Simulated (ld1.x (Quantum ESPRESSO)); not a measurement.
**Pseudopotential generation for osmium: PAW, PBE**

Task: generate the file, and judge it by its errors in other configurations, its logarithmic derivatives, its ghosts and its cutoff.

The numbers are computed with ld1.x (Quantum ESPRESSO) 7.5 (PBE, scalar-relativistic, spin-unpolarised reference atom).

## Step 1: Starting point

Typed settings, in words:

```json
{"element": "osmium (Os, Z = 76)", "type": "PAW", "frozen core": "[Xe] 4f14", "valence charge": "8", "reference configuration": "5d6 6s2 6p0", "partial waves": "6s (bound): rcut 1.75, rcutus 2.35 bohr; 6s channel at -0.05 Ry: rcut 1.75, rcutus 2.35 bohr; 6p (bound, empty): rcut 2.25, rcutus 2.70 bohr; 6p channel at 3 Ry: rcut 2.25, rcutus 2.70 bohr; 5d (bound): rcut 1.25, rcutus 1.45 bohr; 5d channel at 0.8 Ry: rcut 1.25, rcutus 1.45 bohr", "local potential": "all-electron potential smoothed inside 1.55 bohr (lloc = -1)", "core correction": "a·sin(br)/r model core, default radius (core density twice the valence density)", "augmentation charge": "PSQ, inside the norm-conserving radii"}
```

## Step 2: Generating the potential

Os.in reads:

```
 &input
   title='Os', zed=76., rel=1, dft='PBE', iswitch=3,
   config='[Xe] 4f14 5d6 6s2 6p0',
   nld=3, rlderiv=2.95, eminld=-2.0, emaxld=5.0, deld=0.02
 /
 &inputp
   pseudotype=3, lpaw=.true., tm=.true., lloc=-1, rcloc=1.55,
   nlcc=.true.,
   which_augfun='PSQ', rmatch_augfun_nc=.true.,
   file_pseudopw='Os.UPF', file_wfcaegen='ae.wfc', file_wfcncgen='nc.wfc', file_beta='beta', file_chi='chi', file_wfcusgen='us.wfc'
 /
6
6S  1  0   2.00   0.00  1.75  2.35  0.0
6S  1  0   0.00  -0.05  1.75  2.35  0.0
6P  2  1   0.00   0.00  2.25  2.70  0.0
6P  2  1   0.00   3.00  2.25  2.70  0.0
5D  3  2   6.00   0.00  1.25  1.45  0.0
5D  3  2   0.00   0.80  1.25  1.45  0.0
 &test
   configts(1)='5d6 6s2 6p0'
 /
```

On the command line:

```sh
$ ld1.x < Os.in > Os.out
```

The output, Os.out (without the banner and most projector matrices):

```text
     Program LD1 v.7.5
     --------------------------- All-electron run ----------------------------

     Os
     scalar relativistic calculation

     atomic number is 76.00
     dft =PBE   lsd =0 sic =0 latt =0  beta=0.20 tr2=1.0E-14
     Exchange-correlation= PBE
                           (   1   4   3   4   0   0   0)
     mesh =1275 r(mesh) =  98.91557 a.u. xmin = -7.00 dx = 0.01250
     1 Ry =  13.60569312 eV, c = 137.03599908

     n l     nl                  e(Ry)          e(Ha)          e(eV)
     1 0     1S 1( 2.00)     -5430.1462     -2715.0731    -73880.9027
     2 0     2S 1( 2.00)      -945.6987      -472.8494    -12866.8869
     2 1     2P 1( 6.00)      -823.3600      -411.6800    -11202.3830
     3 0     3S 1( 2.00)      -220.0785      -110.0393     -2994.3208
     3 1     3P 1( 6.00)      -184.1637       -92.0819     -2505.6750
     4 0     4S 1( 2.00)       -46.4449       -23.2225      -631.9155
     4 1     4P 1( 6.00)       -34.6678       -17.3339      -471.6795
     3 2     3D 1(10.00)      -144.0773       -72.0387     -1960.2717
     5 0     5S 1( 2.00)        -6.7289        -3.3645       -91.5514
     5 1     5P 1( 6.00)        -3.7366        -1.8683       -50.8392
     4 2     4D 1(10.00)       -20.0549       -10.0275      -272.8609
     4 3     4F 1(14.00)        -3.8204        -1.9102       -51.9789
     5 2     5D 1( 6.00)        -0.4597        -0.2299        -6.2549
     6 0     6S 1( 2.00)        -0.4518        -0.2259        -6.1465
     6 1     6P 1( 0.00)        -0.0933        -0.0466        -1.2693

     final scf error:  2.4E-15 reached in  25 iterations

     Etot =  -34507.716204 Ry,  -17253.858102 Ha, -469501.397053 eV

     Ekin =   38256.971299 Ry,   19128.485650 Ha,  520512.611315 eV
     Encl =  -85532.524044 Ry,  -42766.262022 Ha,-1163729.274171 eV
     Eh   =   13444.156886 Ry,    6722.078443 Ha,  182917.072883 eV
     Exc  =    -676.320346 Ry,    -338.160173 Ha,   -9201.807080 eV

     normalization and overlap integrals

     s(1S/1S) =  1.000000  <r> =   0.0177  <r2> =    0.0004  r(max) =   0.0110
     s(2S/2S) =  1.000000  <r> =   0.0749  <r2> =    0.0066  r(max) =   0.0636
     s(2P/2P) =  1.000000  <r> =   0.0673  <r2> =    0.0055  r(max) =   0.0520
     s(3S/3S) =  1.000000  <r> =   0.1939  <r2> =    0.0430  r(max) =   0.1794
     s(3P/3P) =  1.000000  <r> =   0.1945  <r2> =    0.0439  r(max) =   0.1772
     s(4S/4S) =  1.000000  <r> =   0.4318  <r2> =    0.2104  r(max) =   0.4042
     s(4P/4P) =  1.000000  <r> =   0.4594  <r2> =    0.2400  r(max) =   0.4250
     s(3D/3D) =  1.000000  <r> =   0.1762  <r2> =    0.0364  r(max) =   0.1450
     s(5S/5S) =  1.000000  <r> =   1.0059  <r2> =    1.1360  r(max) =   0.9110
     s(5P/5P) =  1.000000  <r> =   1.1696  <r2> =    1.5498  r(max) =   1.0323
     s(4D/4D) =  1.000000  <r> =   0.4890  <r2> =    0.2767  r(max) =   0.4357
     s(4F/4F) =  1.000000  <r> =   0.5565  <r2> =    0.3822  r(max) =   0.4042
     s(5D/5D) =  1.000000  <r> =   1.8168  <r2> =    3.9997  r(max) =   1.3590
     s(6S/6S) =  1.000000  <r> =   2.9803  <r2> =   10.1824  r(max) =   2.4763
     s(6P/6P) =  1.000000  <r> =   4.6965  <r2> =   26.2011  r(max) =   3.5582

     ------------------------ End of All-electron run ------------------------

     --------------------- Generating PAW atomic setup --------------------

      Generating local potential from pseudized AE potential:
      Matching radius rcloc =   1.5500

      Local pseudo, rcloc= 1.559 Estimated cut-off energy=    10.41 Ry

      Computing core charge for nlcc:

       r > 1.31 : true rho core
       r < 1.31 : rho core = a sin(br)/r    a=  11.15  b=   1.98

      Integrated core pseudo-charge :  10.30
      Wfc-us  6S rcutus= 2.326  Estimated cut-off energy=     8.00 Ry
      Wfc-us  6S rcutus= 2.326  Estimated cut-off energy=     8.51 Ry
      Wfc-us  6P rcutus= 2.703  Estimated cut-off energy=     9.71 Ry
      Wfc-us  6P rcutus= 2.703  Estimated cut-off energy=    16.04 Ry
      Wfc-us  5D rcutus= 1.447  Estimated cut-off energy=    53.39 Ry
      Wfc-us  5D rcutus= 1.447  Estimated cut-off energy=    56.01 Ry

     Required augmentation: PSQ   radius:    2.700000

     Q pseudized with Bessel functions
     Expected ecutrho=     261.1748 due to l1=  2   l2=  2

     Estimated PAW energy = -696.928236 Ryd

     The PAW screened D coefficients
     0.80844     0.79433     0.00000     0.00000     0.00000     0.00000
     0.79433     0.78063     0.00000     0.00000     0.00000     0.00000
     0.00000     0.00000     0.14897     0.37094     0.00000     0.00000
     0.00000     0.00000     0.37094     0.99826     0.00000     0.00000
     0.00000     0.00000     0.00000     0.00000     0.36752     0.31064
     0.00000     0.00000     0.00000     0.00000     0.31064     0.26541

     The PAW descreened D coefficients (US)
     1.27618     1.21289     0.00000     0.00000     0.00000     0.00000
     1.21289     1.15281     0.00000     0.00000     0.00000     0.00000
     0.00000     0.00000     0.46443     0.75629     0.00000     0.00000
     0.00000     0.00000     0.75629     1.09798     0.00000     0.00000
     0.00000     0.00000     0.00000     0.00000     0.25448     0.19899
     0.00000     0.00000     0.00000     0.00000     0.19899     0.15753

     ------------------- End of pseudopotential generation -------------------

     [... the all-electron block is printed once more ...]


     Computing logarithmic derivative in   2.96844
     Computing logarithmic derivative in   2.96844
     Computing the partial wave expansion
     R is outside the sphere for l=    0 j= 0.00
     R is outside the sphere for l=    0 j= 0.00
     R is outside the sphere for l=    1 j= 0.00
     R is outside the sphere for l=    1 j= 0.00
     R is outside the sphere for l=    2 j= 0.00
     R is outside the sphere for l=    2 j= 0.00

     ---------------------- Testing the pseudopotential ----------------------

     Os
     scalar relativistic calculation

     atomic number is 76.00   valence charge is  8.00
     dft = SLA  PW   PBX  PBC   lsd =0 sic =0 latt =0  beta=0.20 tr2=1.0E-14
     mesh =1275 r(mesh) =  98.91557 xmin = -7.00 dx = 0.01250

     n l     nl             e AE (Ry)        e PS (Ry)    De AE-PS (Ry)
     3 2     5D   1( 6.00)       -0.45972       -0.45973        0.00000
     1 0     6S   1( 2.00)       -0.45176       -0.45176        0.00000
     2 1     6P   1( 0.00)       -0.09329       -0.09329        0.00000

     eps = 7.8E-18  iter =  4

     Etot =  -34507.716204 Ry,  -17253.858102 Ha, -469501.397053 eV
     Etotps =  -696.928243 Ry,    -348.464121 Ha,   -9482.191802 eV

     Ekin =      81.066977 Ry,      40.533488 Ha,    1102.972411 eV
     Encl =    -129.582713 Ry,     -64.791356 Ha,   -1763.062621 eV
     Ehrt =      27.907831 Ry,      13.953916 Ha,     379.705386 eV
     Ecxc =    -676.320339 Ry,    -338.160169 Ha,   -9201.806979 eV
     (Ecc =     -14.742898 Ry,      -7.371449 Ha,    -200.587352 eV)

     ---------------------- End of pseudopotential test ----------------------
```

Run time: 3 s. Hardware: 1 thread of Intel Xeon Platinum 8488C, shared host. (Generation and the later configuration tests together.)

Partial waves on a coarse radial grid (AE all-electron, PS pseudo):

```
r (bohr)    5d AE   5d PS    6p AE   6p PS
   0.135   0.2213  0.0057  -0.0792  0.0011
   0.270  -0.2311  0.0425   0.0668  0.0043
   0.405  -0.3567  0.1280   0.1053  0.0099
   0.540  -0.1379  0.2596  -0.0037  0.0179
   0.675   0.1654  0.4155  -0.1188  0.0287
   0.810   0.4273  0.5658  -0.1833  0.0423
   0.945   0.6143  0.6850  -0.1940  0.0592
   1.080   0.7295  0.7611  -0.1647  0.0792
   1.215   0.7877  0.7975  -0.1109  0.1025
   1.350   0.8047  0.8056  -0.0447  0.1289
   1.485   0.7940  0.7940   0.0254  0.1581
   1.620   0.7657  0.7657   0.0940  0.1896
   1.755   0.7270  0.7270   0.1583  0.2230
   1.890   0.6828  0.6828   0.2167  0.2573
   2.025   0.6364  0.6364   0.2687  0.2918
   2.160   0.5898  0.5898   0.3140  0.3256
   2.295   0.5445  0.5445   0.3530  0.3578
   2.430   0.5011  0.5011   0.3860  0.3874
   2.565   0.4600  0.4600   0.4135  0.4137
   2.700   0.4215  0.4215   0.4361  0.4361
   2.835   0.3857  0.3857   0.4540  0.4540
   2.970   0.3525  0.3525   0.4679  0.4679
   3.105   0.3218  0.3218   0.4782  0.4782
   3.240   0.2935  0.2935   0.4853  0.4853
   3.375   0.2675  0.2675   0.4895  0.4895
   3.510   0.2437  0.2437   0.4914  0.4914
```

## Step 3: Transferability test

Os.test.in reads:

```
 &input
   title='Os', zed=76., rel=1, dft='PBE', iswitch=2,
   config='[Xe] 4f14 5d6 6s2 6p0'
 /
 &test
   file_pseudo='Os.UPF', nconf=8,
   configts(1)='5d6 6s2 6p0',
   configts(2)='5d6 6s1 6p0',
   configts(3)='5d6 6s0 6p0',
   configts(4)='5d5 6s0 6p0',
   configts(5)='5d6.5 6s1.5 6p0',
   configts(6)='5d6 6s1.5 6p0',
   configts(7)='5d7 6s1 6p0',
   configts(8)='5d4 6s0 6p0'
 /
```

On the command line:

```sh
$ ld1.x < Os.test.in > Os.test.out
```

Os.test.out, the pseudopotential blocks:

```text
     ---------------------- Testing the pseudopotential ----------------------

     Os
     scalar relativistic calculation

     atomic number is 76.00   valence charge is  8.00
     dft =SLA  PW   PBX  PBC   lsd =0 sic =0 latt =0  beta=0.20 tr2=1.0E-14
     mesh =1275 r(mesh) =  98.91557 xmin = -7.00 dx = 0.01250

     n l     nl             e AE (Ry)        e PS (Ry)    De AE-PS (Ry)
     3 2     5D   1( 6.00)       -0.45972       -0.45973        0.00000
     1 0     6S   1( 2.00)       -0.45176       -0.45176        0.00000
     2 1     6P   1( 0.00)       -0.09329       -0.09329        0.00000

     eps = 7.8E-18  iter =  4

     Etot =  -34507.716204 Ry,  -17253.858102 Ha, -469501.397053 eV
     Etotps =  -696.928243 Ry,    -348.464121 Ha,   -9482.191802 eV

     Ekin =      81.066977 Ry,      40.533488 Ha,    1102.972411 eV
     Encl =    -129.582713 Ry,     -64.791356 Ha,   -1763.062621 eV
     Ehrt =      27.907831 Ry,      13.953916 Ha,     379.705386 eV
     Ecxc =    -676.320339 Ry,    -338.160169 Ha,   -9201.806979 eV
     (Ecc =     -14.742898 Ry,      -7.371449 Ha,    -200.587352 eV)

     ---------------------- End of pseudopotential test ----------------------

     ---------------------- Testing the pseudopotential ----------------------

     Os
     [...]
     n l     nl             e AE (Ry)        e PS (Ry)    De AE-PS (Ry)
     3 2     5D   1( 6.00)       -1.03916       -1.03915       -0.00001
     1 0     6S   1( 1.00)       -0.96585       -0.96607        0.00022
     2 1     6P   1( 0.00)       -0.52175       -0.52185        0.00010

     eps = 9.7E-15  iter =  7

     Etot =  -34507.012330 Ry,  -17253.506165 Ha, -469491.820349 eV
     Etotps =  -696.224005 Ry,    -348.112003 Ha,   -9472.610161 eV
     dEtot_ae =       0.703875 Ry
     dEtot_ps =       0.704238 Ry,   Delta E=      -0.000363 Ry

     [...]
     ---------------------- End of pseudopotential test ----------------------

     ---------------------- Testing the pseudopotential ----------------------

     Os
     [...]
     n l     nl             e AE (Ry)        e PS (Ry)    De AE-PS (Ry)
     3 2     5D   1( 6.00)       -1.68483       -1.68610        0.00127
     1 0     6S   1( 0.00)       -1.52855       -1.52937        0.00082
     2 1     6P   1( 0.00)       -1.01023       -1.01065        0.00042

     eps = 8.9E-17  iter =  7

     Etot =  -34505.769134 Ry,  -17252.884567 Ha, -469474.905810 eV
     Etotps =  -694.979929 Ry,    -347.489965 Ha,   -9455.683645 eV
     dEtot_ae =       1.947070 Ry
     dEtot_ps =       1.948314 Ry,   Delta E=      -0.001243 Ry

     [...]
     ---------------------- End of pseudopotential test ----------------------

     ---------------------- Testing the pseudopotential ----------------------

     Os
     [...]
     n l     nl             e AE (Ry)        e PS (Ry)    De AE-PS (Ry)
     3 2     5D   1( 5.00)       -2.57129       -2.58838        0.01709  !
     1 0     6S   1( 0.00)       -2.23706       -2.24317        0.00611  !
     2 1     6P   1( 0.00)       -1.62213       -1.62690        0.00476

     eps = 6.7E-15  iter =  5

     Etot =  -34503.648948 Ry,  -17251.824474 Ha, -469446.059214 eV
     Etotps =  -692.851249 Ry,    -346.425624 Ha,   -9426.721468 eV
     dEtot_ae =       4.067256 Ry
     dEtot_ps =       4.076994 Ry,   Delta E=      -0.009738 Ry

     [...]
     ---------------------- End of pseudopotential test ----------------------

     ---------------------- Testing the pseudopotential ----------------------

     Os
     [...]
     n l     nl             e AE (Ry)        e PS (Ry)    De AE-PS (Ry)
     3 2     5D   1( 6.50)       -0.40058       -0.39924       -0.00134
     1 0     6S   1( 1.50)       -0.42465       -0.42501        0.00036
     2 1     6P   1( 0.00)       -0.08252       -0.08284        0.00032

     eps = 7.2E-16  iter =  9

     Etot =  -34507.712220 Ry,  -17253.856110 Ha, -469501.342848 eV
     Etotps =  -696.923663 Ry,    -348.461831 Ha,   -9482.129484 eV
     dEtot_ae =       0.003984 Ry
     dEtot_ps =       0.004580 Ry,   Delta E=      -0.000596 Ry

     [...]
     ---------------------- End of pseudopotential test ----------------------

     ---------------------- Testing the pseudopotential ----------------------

     Os
     [...]
     n l     nl             e AE (Ry)        e PS (Ry)    De AE-PS (Ry)
     3 2     5D   1( 6.00)       -0.74007       -0.73997       -0.00010
     1 0     6S   1( 1.50)       -0.70182       -0.70191        0.00009
     2 1     6P   1( 0.00)       -0.29791       -0.29796        0.00004

     eps = 8.1E-15  iter =  7

     Etot =  -34507.428566 Ry,  -17253.714283 Ha, -469497.483530 eV
     Etotps =  -696.640465 Ry,    -348.320232 Ha,   -9478.276378 eV
     dEtot_ae =       0.287639 Ry
     dEtot_ps =       0.287778 Ry,   Delta E=      -0.000140 Ry

     [...]
     ---------------------- End of pseudopotential test ----------------------

     ---------------------- Testing the pseudopotential ----------------------

     Os
     [...]
     n l     nl             e AE (Ry)        e PS (Ry)    De AE-PS (Ry)
     3 2     5D   1( 7.00)       -0.34575       -0.34376       -0.00199
     1 0     6S   1( 1.00)       -0.39912       -0.40006        0.00094
     2 1     6P   1( 0.00)       -0.07264       -0.07336        0.00072

     eps = 4.4E-15  iter =  7

     Etot =  -34507.692900 Ry,  -17253.846450 Ha, -469501.079984 eV
     Etotps =  -696.903013 Ry,    -348.451507 Ha,   -9481.848532 eV
     dEtot_ae =       0.023304 Ry
     dEtot_ps =       0.025230 Ry,   Delta E=      -0.001926 Ry

     [...]
     ---------------------- End of pseudopotential test ----------------------

     ---------------------- Testing the pseudopotential ----------------------

     Os
     [...]
     n l     nl             e AE (Ry)        e PS (Ry)    De AE-PS (Ry)
     3 2     5D   1( 4.00)       -3.53974       -3.58621        0.04648  !
     1 0     6S   1( 0.00)       -3.00644       -3.02507        0.01864  !
     2 1     6P   1( 0.00)       -2.29967       -2.31740        0.01774  !

     eps = 1.5E-16  iter =  7

     Etot =  -34500.600339 Ry,  -17250.300169 Ha, -469404.580771 eV
     Etotps =  -689.771354 Ry,    -344.885677 Ha,   -9384.817370 eV
     dEtot_ae =       7.115865 Ry
     dEtot_ps =       7.156889 Ry,   Delta E=      -0.041023 Ry

     [...]
     ---------------------- End of pseudopotential test ----------------------
```

Excitation and ionisation energies from 5d6 6s2 6p0, with the error of the potential.

```tsv
valence configuration	charge	ΔE all-electron (eV)	error AE − PS (meV)
5d6 6s1 6p0	+1	9.577	-4.9
5d6 6s0 6p0	+2	26.491	-17
5d5 6s0 6p0	+3	55.338	-132
5d6.5 6s1.5 6p0	0	0.054	-8.1
5d6 6s1.5 6p0	+0.5	3.914	-1.9
5d7 6s1 6p0	0	0.317	-26
5d4 6s0 6p0	+4	96.816	-558
```

## Step 4: Scattering by logarithmic derivatives

Taken from the files of the generation run. The phase is arctan(r·u′/u) with u = r·R, unwrapped, with energies in Ry. A pole is an energy at which the radial function vanishes at the test radius. The pseudo phase is shifted by a multiple of π to meet the all-electron one at the reference energy. Levels narrower than the energy grid can be missing from the poles. The last column is the largest difference on the grid between −1 and +1 Ry.

| channel | radius (bohr) | reference (Ry) | poles AE | poles PS | window around the reference with phases within 0.05 rad (Ry) | largest difference near zero (rad) |
| --- | --- | --- | --- | --- | --- | --- |
| s | 2.97 | -0.45 | 0.88 | 0.88 | below 3.0 | 0.000 |
| p | 2.97 | -0.09 | 2.22 | -1.13, 2.22 | -1.1 to 4.8 | 0.003 |
| d | 2.97 | -0.46 | -0.20, 4.57 | -0.20, 4.57 | the whole range | 0.000 |

Phases (rad) along the scan:

```
E (Ry)    p AE    p PS    d AE    d PS
 -2.00   1.308   4.444   1.321   1.321
 -1.52   1.259   4.394   1.269   1.269
 -1.04   1.178   1.194   1.141   1.141
 -0.56   1.010   1.010  -0.413  -0.413
 -0.08   0.511   0.511  -1.646  -1.646
  0.40  -0.695  -0.695  -1.804  -1.804
  0.88  -1.246  -1.246  -1.948  -1.948
  1.36  -1.430  -1.430  -2.230  -2.230
  1.84  -1.522  -1.522  -3.104  -3.105
  2.32  -1.582  -1.582  -4.111  -4.111
  2.80  -1.631  -1.631  -4.432  -4.432
  3.28  -1.678  -1.678  -4.563  -4.563
  3.76  -1.733  -1.734  -4.635  -4.636
  4.24  -1.813  -1.819  -4.685  -4.685
  4.72  -1.963  -1.994  -4.724  -4.724
```

## Step 5: Cutoff and ghost test in a Bessel basis

A separate test, outside the generator: the pseudo-atom's Hamiltonian at the reference potential is diagonalised in spherical Bessel functions j_l(qr) that vanish at 20 bohr, with q² up to the cutoff.

All-electron valence levels (Ry): 6s -0.4518, 6p -0.0933, 5d -0.4597. The lowest levels of each channel (Ry) by cutoff; the last column sums, over occupied levels, occupation times the distance from the level at 400 Ry. A positive value at high cutoff is not a bound level.

```
cutoff (Ry)      s #1     s #2     p #1     p #2     d #1    f #1  Σ f·Δε (mRy)
          8   -3.8359  -0.4514  -0.0932   0.0520  -0.0230  0.1127        2621.5
         12   -6.7144  -0.4516  -0.0933   0.0520  -0.1523  0.1127        1845.6
         18   -8.8261  -0.4517  -0.0933   0.0519  -0.3134  0.1127         878.4
         25   -9.6110  -0.4517  -0.3771  -0.0933  -0.3975  0.1127         374.0
         35   -9.9767  -0.4518  -0.9429  -0.0933  -0.4491  0.1127          64.1
         40  -10.0248  -0.4518  -1.0174  -0.0933  -0.4564  0.1127          20.4
         45  -10.0413  -0.4518  -1.0798  -0.0933  -0.4584  0.1127           8.5
         50  -10.0547  -0.4518  -1.1010  -0.0933  -0.4594  0.1127           2.3
         60  -10.0612  -0.4518  -1.1183  -0.0933  -0.4596  0.1127           1.3
         80  -10.0625  -0.4518  -1.1234  -0.0933  -0.4597  0.1127           0.7
        100  -10.0626  -0.4518  -1.1237  -0.0933  -0.4598  0.1127           0.2
        400  -10.0626  -0.4518  -1.1237  -0.0933  -0.4598  0.1127           0.0
```

The sum stays within 10 mRy from 45 Ry and within 1 mRy from 80 Ry. The sum leaves out empty levels, which can need more. Ghost test: ghost states, bound below the all-electron valence or empty levels of the same l: s at -136.9 eV, p at -15.3 eV.

## Step 6: What came out

```
                                                quantity                            value
               cutoffs for 10 and 1 mRy, occupied levels                  45 Ry and 80 Ry
                                            bound ghosts  s at -136.91 eV, p at -15.29 eV
                            largest test error (AE − PS)        -558 meV, for 5d4 6s0 6p0
largest phase difference near zero energy, channels read                        0.003 rad
         lowest eigenvalue of the overlap (Bessel basis)                        0.409 (s)
               density cutoff estimated by the generator                           261 Ry
```

What this shows: A bound ghost (s, p) makes it unfit for use: electrons can fall into a state that the atom doesn't have. By total energies transferability is poor: the largest error is 558 meV on 96.8 eV, for 5d4 6s0 6p0. That test lies far up in energy; among those under 40 eV, nearer to bonding, the largest error is 26 meV. The potential is of middling hardness: the looser tolerance needs 45 Ry. The slowest occupied level is 5d: taken alone it needs 50 Ry to come within 1 mRy, against 8 Ry for 6s. Near zero energy the phases of the channels with partial waves agree within 0.003 rad.
